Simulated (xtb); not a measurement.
# GFN0-xTB run of C3H7AlBr− (SMILES C=C[CH]([AlH3-])Br), part 2 of 2

xtb 6.7.1. Earlier steps stand in the parts before.

### Step 3. The triplet at the same level

start.xyz reads:

```xyz
12

C     -1.57152000    -0.34786000     1.54650000
C     -1.08176000    -0.38435000     0.30852000
C     -0.12687000     0.56766000    -0.22518000
Al     1.78761000    -0.02057000    -0.83929000
Br    -0.51426000     0.97068000    -2.12755000
H     -1.33730000     0.46036000     2.22212000
H     -2.17269000    -1.14804000     1.94860000
H     -1.33073000    -1.22352000    -0.33358000
H     -0.19917000     1.54026000     0.27559000
H      2.44950000    -0.45072000     0.55435000
H      1.62280000    -1.24384000    -1.85775000
H      2.47438000     1.27994000    -1.47233000
```

The run is started by

```console
$ xtb start.xyz --chrg -1 -u 2 --grad --json --gfn 0 > xtb.out 2> xtb.err
```

Standard output:

```text
* xtb version 6.7.1
   ID    Z sym.   atoms
    1    6 C      1-3
    2   13 Al     4
    3   35 Br     5
    4    1 H      6-12

           -------------------------------------------------
          |                Calculation Setup                |
           -------------------------------------------------

          program call               : xtb start.xyz --chrg -1 -u 2 --grad --json --gfn 0
          coordinate file            : start.xyz
          omp threads                :                     1

           -------------------------------------------------
          |                 G F N 0 - x T B                 |
           -------------------------------------------------

      * Hamiltonian:
        H0-scaling (s, p, d)           2.000000    2.486800    2.270000
        zeta-weighting                 1.000000
      * Dispersion:
        s8                             2.850000
        a1                             0.800000
        a2                             4.600000
        s9                             0.000000
      * Repulsion:
        kExp                           1.500000
        rExp                           1.000000
      * Coulomb:
        alpha                          0.000000
        third order                    atomic
        anisotropic                    false
      * Polar bond correction:
        rad-shift                      0.053700
        strength                      -0.012900
        en-exp                         3.484700
        en-scale                       0.509700

          ...................................................
          :                      SETUP                      :
          :.................................................:
          :  # basis functions                  46          :
          :  # atomic orbitals                  44          :
          :  # shells                           26          :
          :  # electrons                        30          :
          :  electronic temp.          300.0000000     K    :
          :  accuracy                    1.0000000          :
          :  -> integral cutoff          0.2500000E+02      :
          :  -> integral neglect         0.1000000E-07      :
          ...................................................
  Checking positiv definite overlap ...  done.

         #    Occupation            Energy/Eh            Energy/eV
      -------------------------------------------------------------
         1        2.0000           -0.7339282             -19.9712
       ...           ...                  ...                  ...
        10        2.0000           -0.4925824             -13.4038
        11        2.0000           -0.4788993             -13.0315
        12        2.0000           -0.4727796             -12.8650
        13        2.0000           -0.4282424             -11.6531
        14        2.0000           -0.4161526             -11.3241
        15        1.0000           -0.3909895             -10.6394
        16        1.0000           -0.2687959              -7.3143 (HOMO)
        17                         -0.2328410              -6.3359 (LUMO)
        18                         -0.1693623              -4.6086
        19                         -0.1572123              -4.2780
        20                         -0.1374760              -3.7409
        21                         -0.1294882              -3.5236
       ...                                ...                  ...
        44                          1.6860596              45.8800
      -------------------------------------------------------------
                  HL-Gap            0.0359549 Eh            0.9784 eV
             Fermi-level            0.0000000 Eh            0.0000 eV

 EHT (total)                   0 d,  0 h,  0 min,  0.002 sec
 EHT setup                      ...        0 min,  0.000 sec (  2.242%)
 Coordination number            ...        0 min,  0.000 sec (  1.154%)
 EEQ model density              ...        0 min,  0.000 sec (  1.165%)
 D4 Dispersion                  ...        0 min,  0.000 sec (  4.318%)
 Integral evaluation            ...        0 min,  0.001 sec ( 30.154%)
 Cholesky factorization         ...        0 min,  0.000 sec (  1.318%)
 Zeroth order Hamiltonian       ...        0 min,  0.000 sec ( 12.976%)
 Gradient calculation           ...        0 min,  0.001 sec ( 43.358%)

         :::::::::::::::::::::::::::::::::::::::::::::::::::::
         ::                     SUMMARY                     ::
         :::::::::::::::::::::::::::::::::::::::::::::::::::::
         :: total energy             -16.639296594124 Eh    ::
         :: gradient norm              0.121259761894 Eh/a0 ::
         :: HOMO-LUMO gap              0.978381570813 eV    ::
         ::.................................................::
         :: H0 energy                -15.611671095849 Eh    ::
         :: repulsion energy           0.165924566916 Eh    ::
         :: electrostat energy        -1.189592410873 Eh    ::
         :: -> Gsolv                   0.000000000000 Eh    ::
         ::    -> Gsasa                0.000000000000 Eh    ::
         ::    -> Gshift               0.000000000000 Eh    ::
         :: dispersion energy         -0.003957654318 Eh    ::
         :: short-range corr.          0.000000000000 Eh    ::
         :: add. restraining           0.000000000000 Eh    ::
         :: total charge              -1.000000000000 e     ::
         :::::::::::::::::::::::::::::::::::::::::::::::::::::

           -------------------------------------------------
          |                Property Printout                |
           -------------------------------------------------

    * Orbital Energies and Occupations

         #    Occupation            Energy/Eh            Energy/eV
      -------------------------------------------------------------
         1        2.0000           -0.7339282             -19.9712
       ...           ...                  ...                  ...
         4        2.0000           -0.5901932             -16.0600
         5        2.0000           -0.5444103             -14.8142
         6        2.0000           -0.5313535             -14.4589
         7        2.0000           -0.5159377             -14.0394
         8        2.0000           -0.5144955             -14.0001
         9        2.0000           -0.5110442             -13.9062
        10        2.0000           -0.4925824             -13.4038
        11        2.0000           -0.4788993             -13.0315
        12        2.0000           -0.4727796             -12.8650
        13        2.0000           -0.4282424             -11.6531
        14        2.0000           -0.4161526             -11.3241
        15        1.0000           -0.3909895             -10.6394
        16        1.0000           -0.2687959              -7.3143 (HOMO)
        17                         -0.2328410              -6.3359 (LUMO)
        18                         -0.1693623              -4.6086
        19                         -0.1572123              -4.2780
        20                         -0.1374760              -3.7409
        21                         -0.1294882              -3.5236
        22                         -0.1242954              -3.3822
        23                         -0.1011493              -2.7524
        24                         -0.0982381              -2.6732
        25                         -0.0878628              -2.3909
        26                         -0.0831001              -2.2613
        27                         -0.0775584              -2.1105
       ...                                ...                  ...
        44                          1.6860596              45.8800
      -------------------------------------------------------------
                  HL-Gap            0.0359549 Eh            0.9784 eV
             Fermi-level            0.0000000 Eh            0.0000 eV

     #   Z          covCN         q      C6AA      α(0)
     1   6 C        2.839    -0.434    43.242    10.742
     2   6 C        2.968    -0.080    31.598     9.192
     3   6 C        3.635    -0.089    25.219     7.304
     4  13 Al       4.027     0.242   141.543    23.167
     5  35 Br       1.602    -0.390   191.571    22.331
     6   1 H        0.926     0.073     2.051     2.239
     7   1 H        0.926     0.054     2.269     2.355
     8   1 H        0.925     0.033     2.547     2.496
     9   1 H        0.925     0.019     2.742     2.590
    10   1 H        0.866    -0.154     7.937     4.412
    11   1 H        0.866    -0.133     6.899     4.114
    12   1 H        0.866    -0.141     7.290     4.229

 Mol. C6AA /au·bohr⁶  :       3252.058448
 Mol. C8AA /au·bohr⁸  :     134588.848152
 Mol. α(0) /au        :         95.171084

Wiberg/Mayer (AO) data.
largest (>0.10) Wiberg bond orders for each atom

 ---------------------------------------------------------------------------
     #   Z sym  total        # sym  WBO       # sym  WBO       # sym  WBO
 ---------------------------------------------------------------------------
     1   6 C    3.832 --     2 C    1.531     7 H    0.979     6 H    0.977
                             5 Br   0.208     3 C    0.115
     2   6 C    3.955 --     1 C    1.531     3 C    1.278     8 H    0.960
                             5 Br   0.162
     3   6 C    3.779 --     2 C    1.278     5 Br   1.018     9 H    0.934
                             4 Al   0.409     1 C    0.115
     4  13 Al   3.314 --    11 H    0.881    12 H    0.881    10 H    0.876
                             3 C    0.409     5 Br   0.191
     5  35 Br   1.628 --     3 C    1.018     1 C    0.208     4 Al   0.191
                             2 C    0.162
     6   1 H    0.988 --     1 C    0.977
     7   1 H    0.988 --     1 C    0.979
     8   1 H    0.984 --     2 C    0.960
     9   1 H    0.991 --     3 C    0.934
    10   1 H    0.892 --     4 Al   0.876
    11   1 H    0.883 --     4 Al   0.881
    12   1 H    0.881 --     4 Al   0.881
 ---------------------------------------------------------------------------

Topologies differ in total number of bonds
Writing topology from bond orders to xtbtopo.mol

 dipole moment from electron density (au)
     X       Y       Z
  -2.1154   0.0649   1.6435  total (Debye):    6.811

           -------------------------------------------------
          | TOTAL ENERGY              -16.639296594124 Eh   |
          | GRADIENT NORM               0.121259761894 Eh/α |
          | HOMO-LUMO GAP               0.978381570813 eV   |
           -------------------------------------------------

------------------------------------------------------------------------
------------------------------------------------------------------------
 total:
 * wall-time:     0 d,  0 h,  0 min,  0.010 sec
 *  cpu-time:     0 d,  0 h,  0 min,  0.010 sec
 * ratio c/w:     0.999 speedup
 SCF:
 * wall-time:     0 d,  0 h,  0 min,  0.003 sec
 *  cpu-time:     0 d,  0 h,  0 min,  0.003 sec
 * ratio c/w:     1.000 speedup
```

Standard error:

```text
normal termination of xtb
```

Wall time 0.025 s (1 thread of AMD EPYC 9R45 (Zen 5), shared host).

### Step 4. Results

The summary covers parts 1 to 2.

At GFN0-xTB:

| quantity | value |
| --- | --- |
| singlet: total energy | -16.76149 Eh |
| singlet: HOMO energy | -10.64 eV |
| singlet: LUMO energy | -7.31 eV |
| singlet: HOMO–LUMO gap | 3.33 eV |
| singlet: dispersion energy | -10.39 kJ/mol |
| singlet: largest force on an atom | 0.764 eV/Å |
| singlet: mean polarisability (D4 model) | 95.2 bohr³ |
| triplet: total energy | -16.63930 Eh |
| triplet: HOMO energy (partly filled) | -7.31 eV |
| triplet: LUMO energy | -6.34 eV |
| triplet: dispersion energy | -10.39 kJ/mol |
| triplet: largest force on an atom | 3.707 eV/Å |
| triplet: mean polarisability (D4 model) | 95.2 bohr³ |
| vertical energy of the triplet above the singlet | 3.325 eV |

The method runs without spin polarisation, so open shells lack the exchange term that lowers high spin: such gaps come out too high and can have the wrong sign. The largest force (singlet) is 0.76 eV/Å: the shape isn't a stationary point for this species at this level. At this shape the triplet lies 3.33 eV (77 kcal/mol) above the singlet.
